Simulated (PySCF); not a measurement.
**One shape, several levels: doublet RbLi+**

Wanted: a comparison of 6 runs (U-revPBE/def2-TZVPP, U-wB97M-V/def2-TZVPP, U-wB97X/def2-TZVPP, UCAM-B3LYP/def2-TZVPP, UM06-L/def2-TZVPP, USCS-MP2/def2-TZVPP) of doublet RbLi+. Input form: a Python script.

Program for the calculation: PySCF 2.14.0.

2 further runs of the same task are left out: 2 set aside as unsound or not needed. Runs told in other sessions of the task aren't counted.

## Step 1: The structure to begin with

RbLi+ has 2 atoms, charge +1, and is taken as a doublet. As SMILES of the parent species, `[Li][Rb]`. The shape comes from GFN2-xTB, which is rough for such elements, and wasn't checked as a minimum. That shape belongs to the parent species and isn't relaxed for this state.

Bond lengths: Li1–Rb2 3.150 Å.

## Step 2: A single-point energy at U-revPBE/def2-TZVPP (core potential) (run 1)

Input file run.py:

```python
from pyscf import gto, dft

molecule = gto.Mole()
molecule.atom = [
    ('Li', (0.000000, 0.000000, 0.000000)),
    ('Rb', (0.000000, 0.000000, 3.150370)),
]
molecule.spin = 1
molecule.max_memory = 1860
molecule.charge = 1
molecule.verbose = 3
molecule.ecp = {'Rb': 'def2-svp'}
molecule.basis = 'def2-tzvpp'
molecule.build()

mf = dft.UKS(molecule)
mf.xc = 'revpbe'
mf.grids.level = 5
mf.conv_tol = 1e-10
mf.kernel()
if not mf.converged:
    mf = mf.newton().run(mf.mo_coeff, mf.mo_occ)

energy = mf.e_tot
print(f'total energy: {energy:.8f} hartree')
```

Run with:

```bash
$ OMP_NUM_THREADS=1 python run.py
```

The log of the run:

```text
WARN: HOMO -0.227930764955673 >= LUMO -0.227930764955674

converged SCF energy = -31.4459528314566  <S^2> = 0.75004107  2S+1 = 2.0000411
total energy: -31.44595283 hartree
```

It took 3.9 s on 1 thread of Arm Neoverse V2, shared host; peak memory 0.29 GiB.

## Step 3: A single-point energy at U-wB97M-V/def2-TZVPP (core potential) (run 2)

Input file job.py:

```python
from pyscf import gto, dft

mol = gto.M(
    atom=[
    ('Li', (0.000000, 0.000000, 0.000000)),
    ('Rb', (0.000000, 0.000000, 3.150370)),
],
    ecp={'Rb': 'def2-svp'},
    charge=1,
    spin=1,
    basis='def2-tzvpp',
    verbose=3,
    max_memory=1860,
)

myscf = dft.UKS(mol)
myscf.xc = 'wb97m-v'
myscf.nlcgrids.level = 1
myscf.conv_tol = 1e-10
myscf.grids.level = 5
myscf.kernel()
if not myscf.converged:
    myscf = myscf.newton().run(myscf.mo_coeff, myscf.mo_occ)

energy = myscf.e_tot
print('E(%s) = %.9f' % ('WB97M-V', energy))
```

Run with:

```bash
$ OMP_NUM_THREADS=1 python job.py
```

The log of the run:

```text
WARN: HOMO -0.244492262430255 >= LUMO -0.244492262430256

converged SCF energy = -31.3492351331204  <S^2> = 0.75008836  2S+1 = 2.0000884
E(WB97M-V) = -31.349235133
```

It took 16 s on 1 thread of Arm Neoverse V2, shared host; peak memory 0.33 GiB.

Runs 3 to 4 aren't shown in full; the table further down has their settings and results.

## Step 4: A single-point energy at UM06-L/def2-TZVPP (core potential) (run 5)

Input file start.xyz:

```xyz
2

Li     0.000000     0.000000     0.000000
Rb     0.000000     0.000000     3.150370
```

Input file run.py:

```python
from pyscf import gto, dft

mol = gto.M(
    atom='start.xyz',
    basis='def2-tzvpp',
    ecp={'Rb': 'def2-svp'},
    spin=1,
    max_memory=1860,
    verbose=4,
    charge=1,
)

ks = dft.UKS(mol)
ks.xc = 'm06-l'
ks.conv_tol = 1e-10
ks.grids.level = 5
ks.kernel()
if not ks.converged:
    ks = ks.newton().run(ks.mo_coeff, ks.mo_occ)

e_tot = ks.e_tot
print('Final energy', e_tot)
```

Run with:

```bash
$ OMP_NUM_THREADS=1 python run.py
```

The log of the run:

```text
PySCF version 2.14.0

[INPUT] num. atoms = 2
[INPUT] num. electrons = 11
[INPUT] charge = 1
[INPUT] spin (= nelec alpha-beta = 2S) = 1
[INPUT] symmetry False subgroup None
[INPUT] Mole.unit = angstrom
[INPUT] Symbol           X                Y                Z      unit          X                Y                Z       unit  Magmom
[INPUT]  1 Li     0.000000000000   0.000000000000   0.000000000000 AA    0.000000000000   0.000000000000   0.000000000000 Bohr   0.0
[INPUT]  2 Rb     0.000000000000   0.000000000000   3.150370000000 AA    0.000000000000   0.000000000000   5.953336491046 Bohr   0.0

nuclear repulsion = 4.53527195054549
number of shells = 23
number of NR pGTOs = 75
number of NR cGTOs = 59
basis = def2-tzvpp
ecp = {'Rb': 'def2-svp'}

[... 34 lines left out ...]
WARN: HOMO -0.228034767028428 >= LUMO -0.228034767028427
[... 50 lines left out ...]
converged SCF energy = -31.4231523991968  <S^2> = 0.75023968  2S+1 = 2.0002397
Final energy -31.42315239919681
```

Run time: 12 s. Hardware: 1 thread of Arm Neoverse V2, shared host; peak memory 0.33 GiB.

## Step 5: A single-point energy at USCS-MP2/def2-TZVPP (core potential) (run 6)

start.xyz is that of step 4.

Input file calc.py:

```python
from pyscf import gto, scf, mp

mol = gto.Mole()
mol.atom = 'start.xyz'
mol.max_memory = 1860
mol.charge = 1
mol.verbose = 3
mol.basis = 'def2-tzvpp'
mol.spin = 1
mol.ecp = {'Rb': 'def2-svp'}
mol.build()

calc0 = scf.UHF(mol)
calc0.conv_tol = 1e-10
calc0.kernel()
if not calc0.converged:
    calc0 = calc0.newton().run(calc0.mo_coeff, calc0.mo_occ)

pt = mp.MP2(calc0).run()
e_tot = calc0.e_tot + 1.2 * pt.e_corr_os + pt.e_corr_ss / 3
print('E(%s) = %.9f' % ('SCS-MP2', e_tot))
```

Run with:

```bash
$ OMP_NUM_THREADS=1 python calc.py
```

The log of the run:

```text
converged SCF energy = -31.0934729454308  <S^2> = 0.75016488  2S+1 = 2.0001649
E(UMP2) = -31.215205853361  E_corr = -0.121732907930173
E(SCS-UMP2) = -31.2192982300718  E_corr = -0.125825284640968
E(SCS-MP2) = -31.219298230
```

It took 0.9 s on 1 thread of Arm Neoverse V2, shared host; peak memory 0.13 GiB.

## Step 6: Overview of the runs

```tsv
run	level	nlc grid	integration grid	energy (Eh)	HOMO energy (eV)	LUMO energy (eV)	⟨S²⟩	wall time
1	U-revPBE/def2-TZVPP (core potential)	–	5	-31.445953	-7.63	-6.38	0.750	3.9 s
2	U-wB97M-V/def2-TZVPP (core potential)	1	5	-31.349235	-9.43	-4.29	0.750	16 s
3	U-wB97X/def2-TZVPP (core potential)	–	5	-31.420261	-9.79	-3.08	0.750	5.4 s
4	UCAM-B3LYP/def2-TZVPP (core potential)	–	5	-31.381191	-9.20	-5.32	0.750	5.4 s
5	UM06-L/def2-TZVPP (core potential)	–	5	-31.423152	-7.28	-5.69	0.750	12 s
6	USCS-MP2/def2-TZVPP (core potential)	–	–	-31.219298	-9.87	-3.52	0.750	0.9 s
```

## Step 7: Summary of results

| quantity | value |
| --- | --- |
| run 6: total energy | -31.21930 Eh |
| run 6: HOMO energy (Hartree–Fock orbitals) (highest over α and β) | -9.87 eV |
| run 6: LUMO energy (Hartree–Fock orbitals) (lowest over α and β) | -3.52 eV |
| run 6: correlation energy | -125.8 mEh |
| run 6: ⟨S²⟩ of the reference determinant | 0.750 |

In words: Totals of different functionals can't be ranked against each other. All runs together took 43 s, the longest 16 s.
